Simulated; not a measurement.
# A Sn vacancy in chalcopyrite ZnSnP2, 63 atoms, charge −4, part 2 of 2

PAW.

## Step 4: The band

File in.yaml:

```yaml
crystal:
  lattice:
    - [11.243826, -0.000237, -0.000050]
    - [-0.000237, 11.243826, -0.000050]
    - [-0.000050, -0.000050, 11.280960]
  atoms:
    - { symbol: Zn, position: [0.000094, 0.000341, 0.999648] }
    - { symbol: Zn, position: [0.998654, 0.501174, 0.997222] }
    - { symbol: Zn, position: [0.500575, 0.999336, 0.001775] }
    - { symbol: Zn, position: [0.499619, 0.499899, 0.999573] }
    - { symbol: Zn, position: [0.001961, 0.252170, 0.251376] }
    - { symbol: Zn, position: [0.001062, 0.748943, 0.249093] }
    - { symbol: Zn, position: [0.511814, 0.260521, 0.261385] }
    - { symbol: Zn, position: [0.491001, 0.741785, 0.259326] }
    - { symbol: Zn, position: [0.251425, 0.000298, 0.749903] }
    - { symbol: Zn, position: [0.256999, 0.490532, 0.742074] }
    - { symbol: Zn, position: [0.747378, 0.997280, 0.749118] }
    - { symbol: Zn, position: [0.736852, 0.507236, 0.735345] }
    - { symbol: Zn, position: [0.257763, 0.261996, 0.509689] }
    - { symbol: Zn, position: [0.258460, 0.744706, 0.492313] }
    - { symbol: Zn, position: [0.741825, 0.255094, 0.491712] }
    - { symbol: Zn, position: [0.739524, 0.735537, 0.506000] }
    - { symbol: Sn, position: [0.000087, 0.999226, 0.503034] }
    - { symbol: Sn, position: [0.000709, 0.500583, 0.499652] }
    - { symbol: Sn, position: [0.500873, 0.000343, 0.502161] }
    - { symbol: Sn, position: [0.253834, 0.002166, 0.254219] }
    - { symbol: Sn, position: [0.260508, 0.514191, 0.261630] }
    - { symbol: Sn, position: [0.749659, 0.001037, 0.252371] }
    - { symbol: Sn, position: [0.745001, 0.491974, 0.257146] }
    - { symbol: Sn, position: [0.253821, 0.253872, 0.004356] }
    - { symbol: Sn, position: [0.252292, 0.749334, 0.999501] }
    - { symbol: Sn, position: [0.749443, 0.252166, 0.999589] }
    - { symbol: Sn, position: [0.748084, 0.748330, 0.000342] }
    - { symbol: Sn, position: [0.000791, 0.252071, 0.749528] }
    - { symbol: Sn, position: [0.998442, 0.747786, 0.748829] }
    - { symbol: Sn, position: [0.491109, 0.256070, 0.744307] }
    - { symbol: Sn, position: [0.509571, 0.738753, 0.738417] }
    - { symbol: P, position: [0.114722, 0.124477, 0.125722] }
    - { symbol: P, position: [0.114079, 0.623406, 0.123107] }
    - { symbol: P, position: [0.612327, 0.127131, 0.126770] }
    - { symbol: P, position: [0.612707, 0.623495, 0.127681] }
    - { symbol: P, position: [0.139096, 0.127561, 0.624608] }
    - { symbol: P, position: [0.138994, 0.625119, 0.625061] }
    - { symbol: P, position: [0.636385, 0.127578, 0.626934] }
    - { symbol: P, position: [0.609345, 0.600473, 0.597721] }
    - { symbol: P, position: [0.388928, 0.378555, 0.131990] }
    - { symbol: P, position: [0.388260, 0.873843, 0.128192] }
    - { symbol: P, position: [0.887988, 0.376070, 0.124650] }
    - { symbol: P, position: [0.885883, 0.875328, 0.125287] }
    - { symbol: P, position: [0.377637, 0.141611, 0.378774] }
    - { symbol: P, position: [0.394705, 0.620967, 0.397887] }
    - { symbol: P, position: [0.876192, 0.137923, 0.377276] }
    - { symbol: P, position: [0.874509, 0.636354, 0.373744] }
    - { symbol: P, position: [0.128846, 0.366130, 0.374185] }
    - { symbol: P, position: [0.125471, 0.862818, 0.375472] }
    - { symbol: P, position: [0.613396, 0.384975, 0.394582] }
    - { symbol: P, position: [0.624120, 0.861265, 0.374942] }
    - { symbol: P, position: [0.374696, 0.113203, 0.877441] }
    - { symbol: P, position: [0.374892, 0.612545, 0.871039] }
    - { symbol: P, position: [0.873779, 0.112873, 0.873134] }
    - { symbol: P, position: [0.868520, 0.609446, 0.869637] }
    - { symbol: P, position: [0.383812, 0.391744, 0.611265] }
    - { symbol: P, position: [0.364034, 0.872662, 0.625949] }
    - { symbol: P, position: [0.861156, 0.373940, 0.622747] }
    - { symbol: P, position: [0.858279, 0.869330, 0.621713] }
    - { symbol: P, position: [0.127182, 0.387704, 0.875369] }
    - { symbol: P, position: [0.124571, 0.885842, 0.874256] }
    - { symbol: P, position: [0.624381, 0.386781, 0.872310] }
    - { symbol: P, position: [0.621640, 0.883686, 0.874576] }
  symmetry: { detect: false }
kpoints:
  mp_grid: { grid: [1, 1, 1], shift: [0.25, 0.25, 0.25] }
hamiltonian:
  xc: pbesol
total_charge: -4
scf:
  occupations: { method: fermi_dirac, width: 0.01 }
neb:
  images: 5
  f_tol: 0.06
  max_iterations: 90
  relax_end_points: true
  final_atoms:
    - { symbol: Zn, position: [0.000094, 0.000341, 0.999648] }
    - { symbol: Zn, position: [0.998654, 0.501174, 0.997222] }
    - { symbol: Zn, position: [0.500575, 0.999336, 0.001775] }
    - { symbol: Zn, position: [0.499619, 0.499899, 0.999573] }
    - { symbol: Zn, position: [0.001961, 0.252170, 0.251376] }
    - { symbol: Zn, position: [0.001062, 0.748943, 0.249093] }
    - { symbol: Zn, position: [0.511814, 0.260521, 0.261385] }
    - { symbol: Zn, position: [0.491001, 0.741785, 0.259326] }
    - { symbol: Zn, position: [0.251425, 0.000298, 0.749903] }
    - { symbol: Zn, position: [0.256999, 0.490532, 0.742074] }
    - { symbol: Zn, position: [0.747378, 0.997280, 0.749118] }
    - { symbol: Zn, position: [0.736852, 0.507236, 0.735345] }
    - { symbol: Zn, position: [0.257763, 0.261996, 0.509689] }
    - { symbol: Zn, position: [0.258460, 0.744706, 0.492313] }
    - { symbol: Zn, position: [0.741825, 0.255094, 0.491712] }
    - { symbol: Zn, position: [0.739524, 0.735537, 0.506000] }
    - { symbol: Sn, position: [0.000087, 0.999226, 0.503034] }
    - { symbol: Sn, position: [0.000709, 0.500583, 0.499652] }
    - { symbol: Sn, position: [0.500873, 0.000343, 0.502161] }
    - { symbol: Sn, position: [0.253834, 0.002166, 0.254219] }
    - { symbol: Sn, position: [0.260508, 0.514191, 0.261630] }
    - { symbol: Sn, position: [0.749659, 0.001037, 0.252371] }
    - { symbol: Sn, position: [0.745001, 0.491974, 0.257146] }
    - { symbol: Sn, position: [0.253821, 0.253872, 0.004356] }
    - { symbol: Sn, position: [0.252292, 0.749334, 0.999501] }
    - { symbol: Sn, position: [0.749443, 0.252166, 0.999589] }
    - { symbol: Sn, position: [0.748084, 0.748330, 0.000342] }
    - { symbol: Sn, position: [0.000791, 0.252071, 0.749528] }
    - { symbol: Sn, position: [0.998442, 0.747786, 0.748829] }
    - { symbol: Sn, position: [0.500000, 0.500000, 0.500000] }
    - { symbol: Sn, position: [0.509571, 0.738753, 0.738417] }
    - { symbol: P, position: [0.114722, 0.124477, 0.125722] }
    - { symbol: P, position: [0.114079, 0.623406, 0.123107] }
    - { symbol: P, position: [0.612327, 0.127131, 0.126770] }
    - { symbol: P, position: [0.612707, 0.623495, 0.127681] }
    - { symbol: P, position: [0.139096, 0.127561, 0.624608] }
    - { symbol: P, position: [0.138994, 0.625119, 0.625061] }
    - { symbol: P, position: [0.636385, 0.127578, 0.626934] }
    - { symbol: P, position: [0.609345, 0.600473, 0.597721] }
    - { symbol: P, position: [0.388928, 0.378555, 0.131990] }
    - { symbol: P, position: [0.388260, 0.873843, 0.128192] }
    - { symbol: P, position: [0.887988, 0.376070, 0.124650] }
    - { symbol: P, position: [0.885883, 0.875328, 0.125287] }
    - { symbol: P, position: [0.377637, 0.141611, 0.378774] }
    - { symbol: P, position: [0.394705, 0.620967, 0.397887] }
    - { symbol: P, position: [0.876192, 0.137923, 0.377276] }
    - { symbol: P, position: [0.874509, 0.636354, 0.373744] }
    - { symbol: P, position: [0.128846, 0.366130, 0.374185] }
    - { symbol: P, position: [0.125471, 0.862818, 0.375472] }
    - { symbol: P, position: [0.613396, 0.384975, 0.394582] }
    - { symbol: P, position: [0.624120, 0.861265, 0.374942] }
    - { symbol: P, position: [0.374696, 0.113203, 0.877441] }
    - { symbol: P, position: [0.374892, 0.612545, 0.871039] }
    - { symbol: P, position: [0.873779, 0.112873, 0.873134] }
    - { symbol: P, position: [0.868520, 0.609446, 0.869637] }
    - { symbol: P, position: [0.383812, 0.391744, 0.611265] }
    - { symbol: P, position: [0.364034, 0.872662, 0.625949] }
    - { symbol: P, position: [0.861156, 0.373940, 0.622747] }
    - { symbol: P, position: [0.858279, 0.869330, 0.621713] }
    - { symbol: P, position: [0.127182, 0.387704, 0.875369] }
    - { symbol: P, position: [0.124571, 0.885842, 0.874256] }
    - { symbol: P, position: [0.624381, 0.386781, 0.872310] }
    - { symbol: P, position: [0.621640, 0.883686, 0.874576] }
```

Command:

```console
$ dft run in.yaml --threads 8 --pin off --max-ram 118750MiB --runs-dir r --events-out ev --progress --plain --backend cuda --devices 0, --max-vram 170GiB
```

Only the run's report was kept, not its log:

```tsv
item	value
plane waves	27897
k points	1
bands	346
electrons	566
SCF iterations of the last step	6
free energy (eV)	-165399.5287
E at zero smearing (eV)	-165399.5287
Fermi energy (eV)	7.685
largest force (eV/Å)	0.010 on atom 56
```

Wall time 53 s (1 × NVIDIA GB200 with 8 threads of Arm Neoverse-V2, shared host); peak host memory 3 GiB.

The converged band, image by image:

```tsv
image	path (Å)	energy (eV)	Sn30: x	y	z (Å)
0	0.00	0.000	5.524	2.881	8.396
1	0.82	0.375	5.653	3.079	8.214
2	1.65	1.268	5.874	3.442	7.849
3	2.47	1.483	6.066	3.941	7.316
4	3.30	1.498	6.036	4.357	6.810
5	4.45	0.655	5.682	5.078	6.134
6	5.59	0.000	5.532	5.563	5.722
```

At the highest image the nearest atoms to Sn30 are P56 at 2.44 Å, P50 at 2.69 Å, P39 at 2.71 Å, P38 at 2.85 Å, P62 at 2.96 Å.

The barrier read from these images is 1.50 eV, at the single k point (¼, ¼, ¼) in a cell of 63 atoms.

## Step 5: HSE06 on the same atoms

File in.yaml:

```yaml
crystal:
  lattice:
    - [11.243826, -0.000237, -0.000050]
    - [-0.000237, 11.243826, -0.000050]
    - [-0.000050, -0.000050, 11.280960]
  atoms:
    - { symbol: Zn, position: [0.998903, 0.002924, 0.998581] }
    - { symbol: Zn, position: [0.997243, 0.498051, 0.008491] }
    - { symbol: Zn, position: [0.485711, 0.999694, 0.997213] }
    - { symbol: Zn, position: [0.502731, 0.495579, 0.990004] }
    - { symbol: Zn, position: [0.002139, 0.254890, 0.240820] }
    - { symbol: Zn, position: [0.999725, 0.749268, 0.249326] }
    - { symbol: Zn, position: [0.501416, 0.250812, 0.249725] }
    - { symbol: Zn, position: [0.489460, 0.740546, 0.260100] }
    - { symbol: Zn, position: [0.265647, 0.009956, 0.758995] }
    - { symbol: Zn, position: [0.239506, 0.501617, 0.746898] }
    - { symbol: Zn, position: [0.737909, 0.014027, 0.746831] }
    - { symbol: Zn, position: [0.755574, 0.506737, 0.759364] }
    - { symbol: Zn, position: [0.245909, 0.256885, 0.494828] }
    - { symbol: Zn, position: [0.265244, 0.745144, 0.492695] }
    - { symbol: Zn, position: [0.767925, 0.237030, 0.490305] }
    - { symbol: Zn, position: [0.740874, 0.741576, 0.498809] }
    - { symbol: Sn, position: [0.001980, 0.993871, 0.505307] }
    - { symbol: Sn, position: [0.002935, 0.502024, 0.500575] }
    - { symbol: Sn, position: [0.507012, 0.011416, 0.504837] }
    - { symbol: Sn, position: [0.247323, 0.001875, 0.250619] }
    - { symbol: Sn, position: [0.264353, 0.511214, 0.258799] }
    - { symbol: Sn, position: [0.748876, 0.002306, 0.249421] }
    - { symbol: Sn, position: [0.738613, 0.498267, 0.256800] }
    - { symbol: Sn, position: [0.263112, 0.245271, 0.991137] }
    - { symbol: Sn, position: [0.247891, 0.752682, 0.999607] }
    - { symbol: Sn, position: [0.737764, 0.257097, 0.987509] }
    - { symbol: Sn, position: [0.747129, 0.751787, 0.000066] }
    - { symbol: Sn, position: [0.002843, 0.252118, 0.750552] }
    - { symbol: Sn, position: [0.997038, 0.758709, 0.750775] }
    - { symbol: Sn, position: [0.536830, 0.387523, 0.603694] }
    - { symbol: Sn, position: [0.501518, 0.744293, 0.746113] }
    - { symbol: P, position: [0.116096, 0.128894, 0.119060] }
    - { symbol: P, position: [0.116002, 0.623480, 0.126998] }
    - { symbol: P, position: [0.610667, 0.123034, 0.119532] }
    - { symbol: P, position: [0.607027, 0.625011, 0.123118] }
    - { symbol: P, position: [0.139737, 0.123736, 0.626779] }
    - { symbol: P, position: [0.135178, 0.635760, 0.623523] }
    - { symbol: P, position: [0.632562, 0.153286, 0.623441] }
    - { symbol: P, position: [0.630091, 0.608820, 0.623492] }
    - { symbol: P, position: [0.388457, 0.377742, 0.125001] }
    - { symbol: P, position: [0.384878, 0.872016, 0.131021] }
    - { symbol: P, position: [0.874380, 0.374954, 0.125667] }
    - { symbol: P, position: [0.886159, 0.876279, 0.124776] }
    - { symbol: P, position: [0.373349, 0.138613, 0.375192] }
    - { symbol: P, position: [0.397899, 0.615907, 0.398583] }
    - { symbol: P, position: [0.890998, 0.129750, 0.367612] }
    - { symbol: P, position: [0.873008, 0.635606, 0.374447] }
    - { symbol: P, position: [0.124070, 0.369006, 0.366488] }
    - { symbol: P, position: [0.127533, 0.858670, 0.376359] }
    - { symbol: P, position: [0.627325, 0.351985, 0.385353] }
    - { symbol: P, position: [0.620319, 0.864817, 0.373439] }
    - { symbol: P, position: [0.398352, 0.129921, 0.863393] }
    - { symbol: P, position: [0.369168, 0.612908, 0.872145] }
    - { symbol: P, position: [0.871519, 0.115850, 0.872918] }
    - { symbol: P, position: [0.880568, 0.617336, 0.879702] }
    - { symbol: P, position: [0.332606, 0.341174, 0.659673] }
    - { symbol: P, position: [0.367237, 0.878241, 0.624041] }
    - { symbol: P, position: [0.864664, 0.375279, 0.623470] }
    - { symbol: P, position: [0.849416, 0.875597, 0.624424] }
    - { symbol: P, position: [0.122129, 0.387441, 0.882800] }
    - { symbol: P, position: [0.127915, 0.894139, 0.872690] }
    - { symbol: P, position: [0.615195, 0.384191, 0.853743] }
    - { symbol: P, position: [0.620055, 0.887571, 0.874107] }
  symmetry: { detect: false }
kpoints:
  mp_grid: { grid: [1, 1, 1], shift: [0.25, 0.25, 0.25] }
hamiltonian:
  xc: hse06
total_charge: -4
scf:
  occupations: { method: fermi_dirac, width: 0.01 }
output:
  forces: true
  eigenvalues: true
  populations: true
  charged_corrections: { epsilon: 10 }
  eigenstates: { kpoints: [[0.25, 0.25, 0.25]], e_range: [-6.0, 6.0], localisation: true }
```

Command:

```console
$ dft run in.yaml --threads 8 --pin off --max-ram 118750MiB --runs-dir r --events-out ev --progress --plain --backend cuda --devices 0, --max-vram 170GiB
```

Only the run's report was kept, not its log:

```tsv
item	value
plane waves	27897
k points	1
bands	346
electrons	566
SCF iterations	29
outer exchange loops	3
free energy (eV)	-167705.7939
E at zero smearing (eV)	-167705.7939
Fermi energy (eV)	7.732
largest force (eV/Å)	0.414 on atom 36
monopole term (eV)	2.904
```

Wall time 25 s (1 × NVIDIA GB200 with 8 threads of Arm Neoverse-V2, shared host); peak host memory 4.5 GiB.

At the single k point (¼, ¼, ¼) the filled levels end at 7.275 eV and the empty ones begin at 8.190 eV, a spacing of 0.92 eV.

Frontier states and how far they spread:

```tsv
level (eV)	spin	filling	atoms sharing it	main element	its share	largest atom
0.00	both	2.00	7.6	P	0.77	P56 (0.27)
0.92	both	0.00	17.1	P	0.56	Sn30 (0.16)
1.42	both	0.00	48.4	P	0.55	–
```

## Step 6: Results

The summary covers parts 1 to 2.

```
                   level         time  top filled to lowest empty (eV)
      PBEsol, relaxation  5.7 s (GPU)                             0.95
                   HSE06   26 s (GPU)                             1.74
HSE06, at the band's top   25 s (GPU)                             0.92
```

| quantity | value |
| --- | --- |
| relaxation | 6 recorded steps, 1.72 eV gained |
| largest shift | 0.51 Å (P39) |
| barrier forwards, backwards | 1.50, 1.50 eV |
| jump | Sn by 3.79 Å |
| band iterations | 20 |
| top less start by HSE06 | 1.75 eV |

**Reading.** Relaxation gains 1.72 eV, with shifts up to 0.51 Å (P39). The PBEsol barrier is 1.50 eV forwards and 1.50 eV back, about 58 times kT at 300 K, without charge corrections. The cell's size and k points aren't converged for it. The top is a first-order saddle. On the same two geometries HSE06 gives 1.75 eV. At the same k points, PBEsol gives a spacing 0.79 eV smaller than the 1.74 eV of HSE06. In a defect cell this spacing can involve defect levels, so it need not be the gap. Spin–orbit coupling is left out, which matters for the band edges of the heavier elements here.
